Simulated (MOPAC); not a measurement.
# CH5FOSn (SMILES [CH3][SnH]([OH])[F]) at PM6-DH+

Aim: the adiabatic ionisation energy of CH5FOSn at PM6-DH+, from 2 runs. 

The calculation is run with MOPAC 23.2.5.

1 further run of the same task is left out (it didn't finish).

## Step 1: The molecule

CH5FOSn has 9 atoms, charge 0, and is taken as a singlet. As SMILES, `[CH3][SnH]([OH])[F]`. All atoms were displaced at random from a relaxed shape. The run starts from this shape.

Bond lengths: C1–Sn2 2.112 Å, Sn2–O3 1.960 Å, Sn2–F4 1.948 Å, C1–H5 1.091 Å, C1–H6 1.105 Å, C1–H7 1.073 Å, Sn2–H8 1.705 Å, O3–H9 0.964 Å. Some angles: C1–Sn2–O3 112.2°, C1–Sn2–F4 104.8°, O3–Sn2–F4 103.8°, C1–Sn2–H8 121.9°, O3–Sn2–H8 106.0°, F4–Sn2–H8 106.6°, Sn2–C1–H5 109.4°, Sn2–C1–H6 109.2°, Sn2–C1–H7 108.0°, Sn2–O3–H9 114.2°.

## Step 2: A structure relaxation at PM6-DH+

File job.mop:

```
BONDS EF GNORM=0.05 PRECISE CYCLES=300 DISP PM6-DH+ AUX(PRECISION=6) T=10M THREADS=1
CH5FOSn

C     -0.343736 1     1.323500 1    -0.172563 1
Sn    -0.269010 1    -0.745645 1     0.246313 1
O      1.535009 1    -1.340083 1     0.729944 1
F     -0.599947 1    -1.612759 1    -1.466198 1
H     -1.358830 1     1.597198 1    -0.463596 1
H     -0.032690 1     1.888374 1     0.725047 1
H      0.328781 1     1.521526 1    -0.985310 1
H     -1.321786 1    -1.475035 1     1.371660 1
H      2.188806 1    -1.225508 1     0.031281 1
```

Launch:

```bash
$ mopac job.mop
```

job.out:

```text
MOPAC v23.2.5
PM6-DH+ CALCULATION RESULTS
[...]
 *  GNORM      - EXIT WHEN GRADIENT NORM DROPS BELOW 0.050
[...]
           Empirical Formula: C H5 O Sn F  =     9 atoms
      MOLECULAR POINT GROUP   :   C1
[...]
          *                 WARNING                   *
          *                                           *
[...]
          *              END OF WARNING               *
          *                                           *
[...]
 CYCLE:     1 TIME:   0.004 TIME LEFT: 10.00M  GRAD.:    61.390 HEAT: -103.7954
[...]
 CYCLE:    96 TIME:   0.000 TIME LEFT: 10.00M  GRAD.:     0.028 HEAT: -106.4099
[...]
     SCF FIELD WAS ACHIEVED
[...]
                              SUM =       -106.40986 KCAL/MOL = FINAL HEAT OF FORMATION
          TOTAL ENERGY            =      -1027.89346 EV
          ELECTRONIC ENERGY       =      -2448.60239 EV
          CORE-CORE REPULSION     =       1420.70893 EV
          COSMO AREA              =        119.65 SQUARE ANGSTROMS
          COSMO VOLUME            =        109.03 CUBIC ANGSTROMS
          GRADIENT NORM           =          0.02765          =       0.00922 PER ATOM
          IONIZATION POTENTIAL    =         11.077705 EV
          HOMO LUMO ENERGIES (EV) =        -11.078  0.253
          NO. OF FILLED LEVELS    =         13
          MOLECULAR WEIGHT        =        170.7383         POINT GROUP:  C1
[...]
                             CARTESIAN COORDINATES
   1    C       -0.337108614     1.315906377    -0.163160164
   2   Sn       -0.316030569    -0.763716804     0.248138122
   3    O        1.504415269    -1.260518461     0.785523320
   4    F       -0.458735460    -1.623506277    -1.543514964
   5    H       -1.209043876     1.802482821     0.261237397
   6    H        0.553260883     1.794741157     0.239357207
   7    H       -0.344209749     1.489625792    -1.238702421
   8    H       -1.407428160    -1.481235113     1.292064024
   9    H        2.207885507    -1.347077932     0.187099925
           Empirical Formula: C H5 O Sn F  =     9 atoms
      MOLECULAR POINT GROUP   :   C1
[...]
              NET ATOMIC CHARGES AND DIPOLE CONTRIBUTIONS
  ATOM NO.   TYPE          CHARGE      No. of ELECS.   s-Pop       p-Pop
    1          C          -0.842303        4.8423     1.11507     3.72724
    2         Sn           1.459059        2.5409     1.09550     1.44545
    3          O          -0.850776        6.8508     1.75486     5.09592
    4          F          -0.592980        7.5930     1.97880     5.61418
    5          H           0.180162        0.8198     0.81984
    6          H           0.189429        0.8106     0.81057
    7          H           0.193749        0.8063     0.80625
    8          H          -0.076967        1.0770     1.07697
    9          H           0.340627        0.6594     0.65937
 DIPOLE           X         Y         Z       TOTAL
 POINT-CHG.    -2.423     2.022     2.705     4.156
 HYBRID         0.899     0.192    -0.888     1.278
 SUM           -1.524     2.214     1.817     3.244
[...]
 * JOB ENDED NORMALLY *
[...]
```

It took 0.14 s on 1 thread of Intel Xeon 6975P-C (Granite Rapids), shared host.

The path in brief:

```
step  energy from the first frame kept (eV)  largest force (eV/Å)
   0                                 0.0000                1.9318
   4                                -0.0996                0.3243
   8                                -0.1062                0.0548
  12                                -0.1076                0.0345
  16                                -0.1082                0.0156
  20                                -0.1084                0.0129
  24                                -0.1085                0.0123
  28                                -0.1085                0.0113
  32                                -0.1086                0.0132
  36                                -0.1087                0.0069
  40                                -0.1087                0.0053
  44                                -0.1087                0.0059
  48                                -0.1086                0.1104
  52                                -0.1092                0.0505
  56                                -0.1098                0.0242
  60                                -0.1108                0.0647
  64                                -0.1111                0.0180
  68                                -0.1119                0.0193
  72                                -0.1124                0.0892
  76                                -0.1129                0.0139
  80                                -0.1131                0.0131
  84                                -0.1132                0.0144
  88                                -0.1133                0.0234
  92                                -0.1134                0.0042
  95                                -0.1134                0.0008
```

After the run. Bond lengths: C1–Sn2 2.120 Å, Sn2–O3 1.962 Å, Sn2–F4 1.992 Å, C1–H5 1.085 Å, C1–H6 1.088 Å, C1–H7 1.090 Å, Sn2–H8 1.672 Å, O3–H9 0.928 Å. Some angles: C1–Sn2–O3 108.1°, C1–Sn2–F4 104.4°, O3–Sn2–F4 101.7°, C1–Sn2–H8 122.4°, O3–Sn2–H8 109.0°, F4–Sn2–H8 109.2°, Sn2–C1–H5 111.8°, Sn2–C1–H6 110.6°, Sn2–C1–H7 110.4°, Sn2–O3–H9 123.4°.

## Step 3: The doublet cation: a geometry optimisation at PM6-DH+

File mol.mop:

```
PM6-DH+ DISP GNORM=0.05 CHARGE=1 DOUBLET CYCLES=300 AUX(PRECISION=9) THREADS=1
CH5FOSn

C -0.337109 1 1.315906 1 -0.163160 1
Sn -0.316031 1 -0.763717 1 0.248138 1
O 1.504415 1 -1.260518 1 0.785523 1
F -0.458735 1 -1.623506 1 -1.543515 1
H -1.209044 1 1.802483 1 0.261237 1
H 0.553261 1 1.794741 1 0.239357 1
H -0.344210 1 1.489626 1 -1.238702 1
H -1.407428 1 -1.481235 1 1.292064 1
H 2.207886 1 -1.347078 1 0.187100 1
```

Launch:

```bash
$ mopac mol.mop
```

mol.out, cut to the lines that bear on the results:

```text
MOPAC v23.2.5
PM6-DH+ CALCULATION RESULTS
[...]
 *  GNORM      - EXIT WHEN GRADIENT NORM DROPS BELOW 0.050
[...]
           Empirical Formula: C H5 O Sn F  =     9 atoms
      MOLECULAR POINT GROUP   :   C1
[...]
          *                 WARNING                   *
          *                                           *
[...]
 CYCLE:     1 TIME:   0.004 TIME LEFT:  2.00D  GRAD.:    96.833 HEAT:  141.7323
[...]
 CYCLE:    95 TIME:   0.000 TIME LEFT:  2.00D  GRAD.:     0.046 HEAT:  120.7785
[...]
     SCF FIELD WAS ACHIEVED
[...]
                              SUM =        120.77845 KCAL/MOL = FINAL HEAT OF FORMATION
          TOTAL ENERGY            =      -1018.04479 EV
          ELECTRONIC ENERGY       =      -2446.81867 EV
          CORE-CORE REPULSION     =       1428.77389 EV
          COSMO AREA              =        121.52 SQUARE ANGSTROMS
          COSMO VOLUME            =        112.02 CUBIC ANGSTROMS
          GRADIENT NORM           =          0.04562          =       0.01521 PER ATOM
          IONIZATION POTENTIAL    =         16.980029 EV
          ALPHA SOMO LUMO (EV)    =        -16.980 -5.309
          BETA  SOMO LUMO (EV)    =        -16.980 -8.206
          NO. OF ALPHA ELECTRONS  =         13
          NO. OF BETA  ELECTRONS  =         12
          MOLECULAR WEIGHT        =        170.7383         POINT GROUP:  C1
[...]
                             CARTESIAN COORDINATES
[...]
              NET ATOMIC CHARGES AND DIPOLE CONTRIBUTIONS
  ATOM NO.   TYPE          CHARGE      No. of ELECS.   s-Pop       p-Pop
    1          C          -0.829621        4.8296     1.11601     3.71361
    2         Sn           1.466541        2.5335     1.17400     1.35946
    3          O          -0.120075        6.1201     1.91151     4.20856
    4          F          -0.539106        7.5391     1.97786     5.56125
    5          H           0.225815        0.7742     0.77419
    6          H           0.222392        0.7776     0.77761
    7          H           0.230820        0.7692     0.76918
    8          H          -0.002231        1.0022     1.00223
    9          H           0.345465        0.6545     0.65453
 DIPOLE           X         Y         Z       TOTAL
 POINT-CHG.     0.217     1.106     3.871     4.032
 HYBRID         0.490     0.023    -0.940     1.060
 SUM            0.707     1.129     2.931     3.220
[...]
                    (S**2)  =    0.766946
[...]
 * JOB ENDED NORMALLY *
[...]
```

It took 0.16 s on 1 thread of Intel Xeon 6975P-C (Granite Rapids), shared host.

The path in brief:

```
step  energy from the first frame kept (eV)  largest force (eV/Å)
   0                                 0.0000                2.9263
   4                                -0.7290                0.7916
   8                                -0.8299                0.2836
  12                                -0.8618                0.2502
  16                                -0.8879                0.0979
  20                                -0.8953                0.1216
  24                                -0.9038                0.0714
  28                                -0.9052                0.0442
  32                                -0.9062                0.0242
  36                                -0.9069                0.0182
  40                                -0.9076                0.0207
  44                                -0.9081                0.0143
  48                                -0.9081                0.0033
  52                                -0.9079                0.0390
  56                                -0.9082                0.0147
  60                                -0.9082                0.0029
  64                                -0.9082                0.0128
  68                                -0.9082                0.0058
  72                                -0.9083                0.0155
  76                                -0.9084                0.0173
  80                                -0.9085                0.0073
  84                                -0.9086                0.0053
  88                                -0.9086                0.0209
  92                                -0.9086                0.0042
  94                                -0.9086                0.0009
```

After the run. Bond lengths: C1–Sn2 2.077 Å, Sn2–O3 2.304 Å, Sn2–F4 1.964 Å, C1–H5 1.098 Å, C1–H6 1.097 Å, C1–H7 1.100 Å, Sn2–H8 1.674 Å, O3–H9 1.026 Å. Some angles: C1–Sn2–O3 100.3°, C1–Sn2–F4 110.1°, O3–Sn2–F4 73.5°, C1–Sn2–H8 134.1°, O3–Sn2–H8 105.0°, F4–Sn2–H8 113.5°, Sn2–C1–H5 112.8°, Sn2–C1–H6 113.6°, Sn2–C1–H7 112.7°, Sn2–O3–H9 110.2°.

## Step 4: What came out

At PM6-DH+:

```
                                                               quantity            value
                                run 1, PM6-DH+: total energy at the end     -37.77439 Eh
                                          run 1, PM6-DH+: dipole moment           3.24 D
                                            run 1, PM6-DH+: HOMO energy        -11.08 eV
                                            run 1, PM6-DH+: LUMO energy          0.25 eV
                                          run 1, PM6-DH+: HOMO–LUMO gap         11.33 eV
                                      run 1, PM6-DH+: dispersion energy     -2.08 kJ/mol
                                      run 1, PM6-DH+: heat of formation  -106.4 kcal/mol
                                doublet cation: total energy at the end     -37.41246 Eh
                             doublet cation: HOMO energy (over α and β)        -16.98 eV
                             doublet cation: LUMO energy (over α and β)         -8.21 eV
                                      doublet cation: dispersion energy     -1.77 kJ/mol
                                      doublet cation: heat of formation   120.8 kcal/mol
                                                   doublet cation: ⟨S²⟩            0.767
adiabatic ionisation energy (to the doublet cation, no zero-point term)         9.852 eV
```

**Reading.** The adiabatic ionisation energy (to the doublet cation, no zero-point term) is 9.85 eV (951 kJ/mol). The optimisation (run 1, PM6-DH+) took 95 steps and changed the energy by -0.113 eV. The optimisation (doublet cation) took 94 steps and changed the energy by -0.909 eV.
